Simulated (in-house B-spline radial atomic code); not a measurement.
# Lv⁵⁰⁺: excited configurations in jj coupling

Aim: the energies of several excited configurations of Lv⁵⁰⁺ above a reference configuration, each from its own self-consistent run.

Program: in-house B-spline radial atomic code version 1. Level of theory: Dirac-Hartree-Fock, average of configuration, Fermi nucleus, basis-set limit. These are calculated values, not measurements, unless marked.

## Step 1: The atom as given

| Property | Result |
| --- | --- |
| element | livermorium (Z = 116) |
| charge | +50 |
| electrons | 66 |
| configuration | 1s2 2s2 2p6 3s2 3p6 3d10 4s2 4p6 4d10 4f14 5s2 5p-2 5p+2 |
| Hamiltonian | Dirac-Coulomb |
| nucleus | Fermi, rms radius 6.123 fm |

In configurations, a minus sign after the shell means j = l − 1/2 and a plus sign j = l + 1/2; the count of electrons follows.

The configuration is taken from the isoelectronic series, and need not be the lowest at this charge.

Settings of the run:

```ini
Z = 116
electrons = 66.0
configuration = 1s2 2s2 2p6 3s2 3p6 3d10 4s2 4p6 4d10 4f14 5s2 5p-2 5p+2
hamiltonian = dirac
method = hf
spin_polarised = False
nucleus = fermi
rms_radius = 6.122588435307758
mass_number = 293
atomic_mass = 293.204583
speed_of_light = 137.035999084
```

From the earlier run of the reference: total energy -50772.252774 hartree. Levels, eight at most:

| orbital | occupation | energy (eV) | <r> (bohr) |
| --- | --- | --- | --- |
| 4p3/2 | 4 | -4211.82 | 0.2502 |
| 4d3/2 | 4 | -3802.29 | 0.2404 |
| 4d5/2 | 6 | -3646.79 | 0.2511 |
| 4f5/2 | 6 | -3121.47 | 0.2286 |
| 4f7/2 | 8 | -3074.55 | 0.2335 |
| 5s1/2 | 2 | -2698.57 | 0.3973 |
| 5p1/2 | 2 | -2570.60 | 0.3983 |
| 5p3/2 | 2 | -2224.68 | 0.4596 |

## Step 2: 1s2 2s2 2p6 3s2 3p6 3d10 4s2 4p6 4d-4 4d+5 4f14 5s2 5p+4 6p+1

Settings: those of step 1 with these lines changed.

```diff
@@ -2,3 +2,3 @@
 electrons = 66.0
-configuration = 1s2 2s2 2p6 3s2 3p6 3d10 4s2 4p6 4d10 4f14 5s2 5p-2 5p+2
+configuration = 1s2 2s2 2p6 3s2 3p6 3d10 4s2 4p6 4d-4 4d+5 4f14 5s2 5p+4 6p+1
 hamiltonian = dirac
```

From the run's result record (rounded, not every field):

```text
status: converged
iterations: 9
energy [hartree]: {"total": -50664.3730082, "kinetic": 76092.3364971, "nuclear": -138494.258742, "coulomb": 12370.2529566, "exact_exchange": -632.703720189}
breit [hartree]: {"gaunt": 100.7782, "retardation": -9.976818, "frequency_dependence": -3.009443}
qed [hartree]: {"uehling": -40.68716, "wichmann_kroll": 2.612209}
recoil [hartree]: 0.04397747
orbitals [hartree, bohr; first row names the columns]:
  - ["name", "occ", "eps", "<r>"]
  - ["1s1/2", 2.0, -7873.2877, 0.0091515]
  - ["2s1/2", 2.0, -1699.0301, 0.037462]
  - ["2p1/2", 2.0, -1660.6888, 0.02869]
  - ["2p3/2", 4.0, -1170.7387, 0.042795]
  - ["3s1/2", 2.0, -517.958, 0.09976]
  - ["3p1/2", 2.0, -498.69487, 0.091824]
  - ["3p3/2", 4.0, -378.08518, 0.11663]
  - ["3d3/2", 4.0, -347.77473, 0.099303]
  - ["3d5/2", 6.0, -328.14573, 0.10601]
  - ["4s1/2", 2.0, -202.64053, 0.21227]
  - ["4p1/2", 2.0, -192.93323, 0.20752]
  - ["4p3/2", 4.0, -156.77987, 0.24892]
  - ["4d3/2", 4.0, -141.83026, 0.23913]
  - ["4d5/2", 5.0, -136.12298, 0.24984]
  - ["4f5/2", 6.0, -116.91441, 0.22712]
  - ["4f7/2", 8.0, -115.09573, 0.23204]
  - ["5s1/2", 2.0, -100.40588, 0.39536]
  - ["5p3/2", 4.0, -82.780681, 0.45644]
  - ["6p3/2", 1.0, -51.846246, 0.72815]
sum_r [bohr^k]: {"-1": 1195.215, "1": 12.80944, "2": 4.067989}
energy_minus_base [hartree]: 107.879766
```

Run time: 0.89 s. Hardware: 1 thread, shared host.

energy_minus_base is the energy less that of the reference run.

Radial density 4πr²n(r) and radial functions P(r) = rR(r):

| r (bohr) | 4πr²n | 4d5/2 | 6p3/2 |
| --- | --- | --- | --- |
| 0.00108 | 100.3 | 0.0001 | 0.0076 |
| 0.00163 | 139.7 | 0.0004 | 0.0156 |
| 0.00245 | 180.9 | 0.0013 | 0.0310 |
| 0.00369 | 212.7 | 0.0040 | 0.0604 |
| 0.00556 | 219.8 | 0.0121 | 0.1131 |
| 0.00836 | 198.9 | 0.0353 | 0.1982 |
| 0.0126 | 179.7 | 0.0981 | 0.3150 |
| 0.0189 | 204.2 | 0.2487 | 0.4197 |
| 0.0285 | 236.4 | 0.5652 | 0.3958 |
| 0.0428 | 202.7 | 1.0541 | 0.0874 |
| 0.0645 | 209.7 | 1.4328 | -0.4296 |
| 0.0970 | 229.6 | 0.9441 | -0.4895 |
| 0.146 | 160.8 | -0.7843 | 0.3764 |
| 0.220 | 173.1 | -2.2255 | 0.6309 |
| 0.330 | 73.79 | -1.6516 | -0.7812 |
| 0.497 | 21.56 | -0.4131 | -0.2521 |
| 0.748 | 3.799 | -0.0248 | 1.5220 |
| 1.13 | 0.2977 | -0.0002 | 0.5425 |
| 1.69 | 0.0003953 | 0.0000 | 0.0199 |
| 2.55 | 8.559e-10 | 0.0000 | 0.0000 |

Clear maxima of the radial density (full grid of the record): 0.0045, 0.029, 0.079, 0.22 bohr.

X-ray form factor of the spherical density:

| sinθ/λ (1/Å) | f (electrons) |
| --- | --- |
| 0 | 66.000 |
| 0.1 | 65.702 |
| 0.2 | 64.827 |
| 0.3 | 63.431 |
| 0.4 | 61.595 |
| 0.6 | 56.992 |
| 0.8 | 51.756 |
| 1 | 46.430 |
| 1.4 | 36.656 |
| 1.8 | 28.858 |
| 2.5 | 20.018 |
| 4 | 12.553 |
| 6 | 7.974 |

## Step 3: Run with 1s2 2s2 2p6 3s2 3p6 3d10 4s2 4p6 4d10 4f14 5s2 5p+4

Settings: those of step 2 with these lines changed.

```diff
@@ -2,3 +2,3 @@
 electrons = 66.0
-configuration = 1s2 2s2 2p6 3s2 3p6 3d10 4s2 4p6 4d-4 4d+5 4f14 5s2 5p+4 6p+1
+configuration = 1s2 2s2 2p6 3s2 3p6 3d10 4s2 4p6 4d10 4f14 5s2 5p+4
 hamiltonian = dirac
```

Results of the run:

```text
status: converged
iterations: 9
energy [hartree]: {"total": -50746.8837183, "kinetic": 76167.6268393, "nuclear": -138772.879615, "coulomb": 12498.7522539, "exact_exchange": -640.383197053}
breit [hartree]: {"gaunt": 100.8908, "retardation": -9.993762, "frequency_dependence": -3.002402}
qed [hartree]: {"uehling": -40.68053, "wichmann_kroll": 2.61177}
recoil [hartree]: 0.04392938
orbitals [hartree, bohr; first row names the columns]:
  - ["name", "occ", "eps", "<r>"]
  - ["1s1/2", 2.0, -7870.8183, 0.0091514]
  - ["2s1/2", 2.0, -1696.5244, 0.037464]
  - ["2p1/2", 2.0, -1658.1642, 0.02869]
  - ["2p3/2", 4.0, -1168.2731, 0.0428]
  - ["3s1/2", 2.0, -515.71757, 0.099791]
  - ["3p1/2", 2.0, -496.41643, 0.091856]
  - ["3p3/2", 4.0, -375.91541, 0.1167]
  - ["3d3/2", 4.0, -345.50449, 0.099365]
  - ["3d5/2", 6.0, -325.97547, 0.10597]
  - ["4s1/2", 2.0, -200.92281, 0.21267]
  - ["4p1/2", 2.0, -191.12876, 0.20793]
  - ["4p3/2", 4.0, -155.32268, 0.2496]
  - ["4d3/2", 4.0, -140.15492, 0.23998]
  - ["4d5/2", 6.0, -134.51513, 0.25088]
  - ["4f5/2", 6.0, -115.17739, 0.22823]
  - ["4f7/2", 8.0, -113.49005, 0.23327]
  - ["5s1/2", 2.0, -99.374834, 0.39746]
  - ["5p3/2", 4.0, -81.942327, 0.45931]
sum_r [bohr^k]: {"-1": 1197.617, "1": 12.37775, "2": 3.580929}
energy_minus_base [hartree]: 25.3690562
```

It took 0.74 s on 1 thread, shared host.

## Step 4: Run with 1s2 2s2 2p6 3s2 3p6 3d10 4s2 4p6 4d10 4f14 5s2 5p-1 5p+3

Settings: those of step 3 with these lines changed.

```diff
@@ -2,3 +2,3 @@
 electrons = 66.0
-configuration = 1s2 2s2 2p6 3s2 3p6 3d10 4s2 4p6 4d10 4f14 5s2 5p+4
+configuration = 1s2 2s2 2p6 3s2 3p6 3d10 4s2 4p6 4d10 4f14 5s2 5p-1 5p+3
 hamiltonian = dirac
```

Results of the run:

```text
status: converged
iterations: 9
energy [hartree]: {"total": -50759.6470136, "kinetic": 76227.67154, "nuclear": -138863.178512, "coulomb": 12514.7806328, "exact_exchange": -638.920674144}
breit [hartree]: {"gaunt": 101.0037, "retardation": -9.993506, "frequency_dependence": -2.975927}
qed [hartree]: {"uehling": -40.70849, "wichmann_kroll": 2.613858}
recoil [hartree]: 0.04374913
orbitals [hartree, bohr; first row names the columns]:
  - ["name", "occ", "eps", "<r>"]
  - ["1s1/2", 2.0, -7870.2569, 0.0091516]
  - ["2s1/2", 2.0, -1696.1586, 0.037465]
  - ["2p1/2", 2.0, -1657.8464, 0.02869]
  - ["2p3/2", 4.0, -1167.9111, 0.042802]
  - ["3s1/2", 2.0, -515.40575, 0.0998]
  - ["3p1/2", 2.0, -496.16385, 0.091849]
  - ["3p3/2", 4.0, -375.60117, 0.11672]
  - ["3d3/2", 4.0, -345.21755, 0.099372]
  - ["3d5/2", 6.0, -325.6733, 0.10598]
  - ["4s1/2", 2.0, -200.65118, 0.21274]
  - ["4p1/2", 2.0, -190.95135, 0.20792]
  - ["4p3/2", 4.0, -155.05175, 0.25004]
  - ["4d3/2", 4.0, -139.943, 0.2402]
  - ["4d5/2", 6.0, -134.26584, 0.25101]
  - ["4f5/2", 6.0, -114.94438, 0.22841]
  - ["4f7/2", 8.0, -113.23855, 0.23339]
  - ["5s1/2", 2.0, -99.272501, 0.39736]
  - ["5p1/2", 1.0, -94.719316, 0.39786]
  - ["5p3/2", 3.0, -81.848975, 0.45933]
sum_r [bohr^k]: {"-1": 1198.396, "1": 12.32192, "2": 3.52632}
energy_minus_base [hartree]: 12.6057608
```

Wall time 0.81 s (1 thread, shared host).

## Step 5: The excitation energies

| net move | configuration | energy above the reference (eV) | largest <r> (bohr) |
| --- | --- | --- | --- |
| 5p1/2 → 5p3/2 | 1s2 2s2 2p6 3s2 3p6 3d10 4s2 4p6 4d10 4f14 5s2 5p-1 5p+3 | 343.02 | 0.459 |
| 2×5p1/2 → 2×5p3/2 | 1s2 2s2 2p6 3s2 3p6 3d10 4s2 4p6 4d10 4f14 5s2 5p+4 | 690.33 | 0.459 |
| 4d5/2, 2×5p1/2 → 2×5p3/2, 6p3/2 | 1s2 2s2 2p6 3s2 3p6 3d10 4s2 4p6 4d-4 4d+5 4f14 5s2 5p+4 6p+1 | 2935.56 | 0.728 |

What this shows: The lowest of them is 5p1/2 → 5p3/2 at 343.02 eV and the highest 4d5/2, 2×5p1/2 → 2×5p3/2, 6p3/2 at 2935.56 eV. Koopmans' estimate of the ionisation threshold is 2224.68 eV; 1 configuration exceeds it by over 2 % and could autoionise. These are averages over configurations, without correlation, not spectroscopic levels.
